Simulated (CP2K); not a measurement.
**BBrCl2 (SMILES ClB(Cl)Br) at SVWN5/cc-pVDZ**

Aim: the vertical ionisation energy of BBrCl2 at SVWN5/cc-pVDZ, from 2 runs. 

Program for the calculation: CP2K 2026.2.

**1. Starting point**

BBrCl2: 4 atoms, total charge 0, spin state singlet. As SMILES, `ClB(Cl)Br`. The shape is that of a PBE0-D4/def2-TZVP optimisation.

Bond lengths: Cl1–B2 1.735 Å, B2–Cl3 1.735 Å, B2–Br4 1.901 Å. Angles: Cl1–B2–Cl3 120.1°, Cl1–B2–Br4 119.9°, Cl3–B2–Br4 119.9°.

**2. A single-point energy at SVWN5/cc-pVDZ**

Input file molecule.inp:

```
&GLOBAL
 PROJECT_NAME molecule
 RUN_TYPE ENERGY
 PRINT_LEVEL MEDIUM
&END GLOBAL

&FORCE_EVAL
 METHOD QS
 &DFT
  BASIS_SET_FILE_NAME ./cc_pvdz.basis
  POTENTIAL_FILE_NAME POTENTIAL
  CHARGE 0
  MULTIPLICITY 1
  &QS
   METHOD GAPW
   EPS_DEFAULT 1.0E-10
  &END QS
  &MGRID
   CUTOFF 280
   REL_CUTOFF 50
   NGRIDS 4
  &END MGRID
  &POISSON
   PERIODIC NONE
   POISSON_SOLVER MULTIPOLE
  &END POISSON
  &SCF
   SCF_GUESS ATOMIC
   EPS_SCF 1.0E-05
   MAX_SCF 40
   &OT ON
    MINIMIZER DIIS
    PRECONDITIONER FULL_ALL
   &END OT
   &OUTER_SCF
    EPS_SCF 1.0E-05
    MAX_SCF 5
   &END OUTER_SCF
  &END SCF
  # exchange and correlation
  &XC
   &XC_FUNCTIONAL
    &LDA_X
    &END LDA_X
    &LDA_C_VWN
    &END LDA_C_VWN
   &END XC_FUNCTIONAL
  &END XC
  # extra output
  &PRINT
   &MOMENTS
    PERIODIC F
    REFERENCE COM
    MAX_MOMENT 1
   &END MOMENTS
   &MO_CUBES
    NLUMO 2
    NHOMO -1
    WRITE_CUBE F
   &END MO_CUBES
   &LOWDIN ON
   &END LOWDIN
   &HIRSHFELD OFF
   &END HIRSHFELD
  &END PRINT
 &END DFT
 # atoms, cell and kinds
 &SUBSYS
  # box in angstrom
  &CELL
   ABC [angstrom] 8.6 9.7 9.7
   PERIODIC NONE
  &END CELL
  &COORD
   UNIT bohr
   Cl     1.1000096     1.2585576     2.8549982
   B      0.0702978    -0.0719986     0.0417629
   Cl     0.8396053    -3.1732281    -0.6908839
   Br    -1.9050329     1.8729076    -2.2442387
  &END COORD
  &TOPOLOGY
   &CENTER_COORDINATES
   &END CENTER_COORDINATES
  &END TOPOLOGY
  &KIND Cl
   BASIS_SET cc-pVDZ
   POTENTIAL ALL
   LEBEDEV_GRID 194
   RADIAL_GRID 100
  &END KIND
  &KIND B
   BASIS_SET cc-pVDZ
   POTENTIAL ALL
   LEBEDEV_GRID 194
   RADIAL_GRID 100
  &END KIND
  &KIND Br
   BASIS_SET cc-pVDZ
   POTENTIAL ALL
   LEBEDEV_GRID 194
   RADIAL_GRID 100
  &END KIND
 &END SUBSYS
&END FORCE_EVAL
```

The run is started by

```bash
$ OMP_NUM_THREADS=1 cp2k.psmp -i molecule.inp -o molecule.out
```

Standard output:

```text
CP2K| version string:                                       CP2K version 2026.2
[...]
 GLOBAL| Method name                                                        CP2K
[...]
 GLOBAL| Run type                                                         ENERGY
[...]
 DFT| Spin restricted Kohn-Sham (RKS) calculation                            RKS
 DFT| Multiplicity                                                             1
[...]
 DFT| Charge                                                                   0
[...]
 FUNCTIONAL| LDA_X:
[...]
 FUNCTIONAL| LDA_C_VWN:
[...]
 QS| Method:                                                                GAPW
[...]
 QS| Density cutoff [a.u.]:                                                140.0
[...]
 QS| Relative density cutoff [a.u.]:                                        25.0
[...]
                             - Atoms:                                          4
[...]
                             - Spherical basis functions:                     77
[...]
 Number of electrons:                                                         74
[...]
     1 OT DIIS     0.15E+00    0.4     0.65684796     -3386.0959002472 -3.39E+03
[...]
     9 OT DIIS     0.15E+00    0.4     0.00000229     -3512.7232025224 -1.47E-08
  *** SCF run converged in     9 steps ***
[...]
  Overlap energy of the core charge distribution:               0.00000485890928
  Self energy of the core charge distribution:              -1105.06943044822697
  Core Hamiltonian energy:                                  -2612.32540060404153
  Hartree energy:                                             150.17095726699571
  Exchange-correlation energy:                                -23.04300074184009
[...]
                     Mulliken Population Analysis
 #  Atom  Element  Kind  Atomic population                           Net charge
       1     Cl       1         16.974643                              0.025357
       2     B        2          5.066893                             -0.066893
       3     Cl       1         16.974201                              0.025799
       4     Br       3         34.984264                              0.015736
 # Total charge                             74.000000                  0.000000
[...]
  Dipole moment [Debye]
    X=  0.1665891E-01 Y= -0.2421125E-01 Z=  0.2194084E-01  Total=      0.0366757
[...]
 HOMO - LUMO gap [eV] :    4.601776
 ENERGY| Total FORCE_EVAL ( QS ) energy [hartree]          -3512.723202522432530
[...]
```

Run time: 22 s. Hardware: 1 thread of Arm Neoverse V2, shared host; peak memory 0.45 GiB.

**3. The doublet cation**

Input file job.inp:

```
&GLOBAL
  PROJECT job
  RUN_TYPE ENERGY
  PRINT_LEVEL MEDIUM
&END GLOBAL

&FORCE_EVAL
  METHOD QUICKSTEP
  &DFT
    BASIS_SET_FILE_NAME ./cc_pvdz.basis
    POTENTIAL_FILE_NAME POTENTIAL
    CHARGE 1
    MULTIPLICITY 2
    UKS T
    ! Quickstep
    &QS
      METHOD GAPW
      EPS_DEFAULT 1.0E-10
    &END QS
    &MGRID
      CUTOFF 280
      REL_CUTOFF 50
      NGRIDS 4
    &END MGRID
    ! cluster boundary conditions
    &POISSON
      PERIODIC NONE
      POISSON_SOLVER MULTIPOLE
    &END POISSON
    &SCF
      SCF_GUESS ATOMIC
      EPS_SCF 1.0E-05
      MAX_SCF 40
      &OT
        MINIMIZER DIIS
        PRECONDITIONER FULL_ALL
      &END OT
      &OUTER_SCF
        EPS_SCF 1.0E-05
        MAX_SCF 2
      &END OUTER_SCF
    &END SCF
    &XC
      &XC_FUNCTIONAL
        &LDA_X
        &END LDA_X
        &LDA_C_VWN
        &END LDA_C_VWN
      &END XC_FUNCTIONAL
    &END XC
    ! extra output
    &PRINT
      &MOMENTS
        PERIODIC F
        REFERENCE COM
        MAX_MOMENT 1
      &END MOMENTS
      &MO_CUBES
        NLUMO 2
        NHOMO -1
        WRITE_CUBE F
      &END MO_CUBES
      &LOWDIN ON
      &END LOWDIN
      &HIRSHFELD OFF
      &END HIRSHFELD
    &END PRINT
  &END DFT
  ! structure
  &SUBSYS
    ! vacuum box
    &CELL
      ABC 8.6 9.7 9.7
      PERIODIC NONE
    &END CELL
    &COORD
      Cl     0.582100     0.666000     1.510800
      B      0.037200    -0.038100     0.022100
      Cl     0.444300    -1.679200    -0.365600
      Br    -1.008100     0.991100    -1.187600
    &END COORD
    &TOPOLOGY
      &CENTER_COORDINATES
      &END CENTER_COORDINATES
    &END TOPOLOGY
    &KIND Cl
      BASIS_SET cc-pVDZ
      POTENTIAL ALL
      LEBEDEV_GRID 194
      RADIAL_GRID 100
    &END KIND
    &KIND B
      BASIS_SET cc-pVDZ
      POTENTIAL ALL
      LEBEDEV_GRID 194
      RADIAL_GRID 100
    &END KIND
    &KIND Br
      BASIS_SET cc-pVDZ
      POTENTIAL ALL
      LEBEDEV_GRID 194
      RADIAL_GRID 100
    &END KIND
  &END SUBSYS
&END FORCE_EVAL
```

The run is started by

```bash
$ OMP_NUM_THREADS=1 cp2k.psmp job.inp > job.out
```

Standard output:

```text
CP2K| version string:                                       CP2K version 2026.2
[...]
 GLOBAL| Method name                                                        CP2K
[...]
 GLOBAL| Run type                                                         ENERGY
[...]
 DFT| Spin unrestricted (spin-polarized) Kohn-Sham calculation               UKS
 DFT| Multiplicity                                                             2
[...]
 DFT| Charge                                                                   1
[...]
 FUNCTIONAL| LDA_X:
[...]
 FUNCTIONAL| LDA_C_VWN:
[...]
 QS| Method:                                                                GAPW
[...]
 QS| Density cutoff [a.u.]:                                                140.0
[...]
 QS| Relative density cutoff [a.u.]:                                        25.0
[...]
                             - Atoms:                                          4
[...]
                             - Spherical basis functions:                     77
[...]
 Number of electrons:                                                         37
[...]
     1 OT DIIS     0.15E+00    0.7     0.34786879     -3374.1805566418 -3.37E+03
[...]
    21 OT DIIS     0.15E+00    0.7     0.00000801     -3512.3387310542 -6.77E-07
  *** SCF run converged in    21 steps ***
[...]
  Overlap energy of the core charge distribution:               0.00000485890783
  Self energy of the core charge distribution:              -1105.06943044822697
  Core Hamiltonian energy:                                  -2612.64242038757675
  Hartree energy:                                             150.52566080147065
  Exchange-correlation energy:                                -22.67840707154736
[...]
                     Mulliken Population Analysis
 #  Atom  Element  Kind  Atomic population (alpha,beta) Net charge  Spin moment
       1     Cl       1         8.493743     8.212028     0.294229     0.281715
       2     B        2         2.480483     2.532326    -0.012809    -0.051843
       3     Cl       1         8.493867     8.211596     0.294538     0.282271
       4     Br       3        17.531907    17.044050     0.424042     0.487857
 # Total charge and spin       37.000000    36.000000     1.000000     1.000000
[...]
  Dipole moment [Debye]
    X=  0.6374397E+00 Y= -0.6357390E+00 Z=  0.7434798E+00  Total=      1.1675854
[...]
 HOMO - LUMO gap [eV] :    0.480350
 ENERGY| Total FORCE_EVAL ( QS ) energy [hartree]          -3512.338731054182517
[...]
```

Wall time 47 s (1 thread of Arm Neoverse V2, shared host); peak memory 0.49 GiB.

**4. What came out**

At SVWN5/cc-pVDZ:

| quantity | value |
| --- | --- |
| singlet BBrCl2: total energy | -3512.72320 Eh |
| singlet BBrCl2: dipole moment | 0.04 D |
| singlet BBrCl2: HOMO energy | -7.24 eV |
| singlet BBrCl2: LUMO energy | -2.63 eV |
| singlet BBrCl2: HOMO–LUMO gap | 4.60 eV |
| doublet cation: total energy | -3512.33873 Eh |
| doublet cation: HOMO energy (highest over α and β) | -14.13 eV |
| doublet cation: LUMO energy (lowest over α and β) | -13.65 eV |
| doublet cation: ⟨S²⟩ | 0.751 |
| vertical ionisation energy (to the doublet cation) | 10.462 eV |

What this shows: The vertical ionisation energy comes to 10.46 eV (1009 kJ/mol). The negative HOMO energy of the first species, 7.24 eV, lies 3.23 eV below that difference.
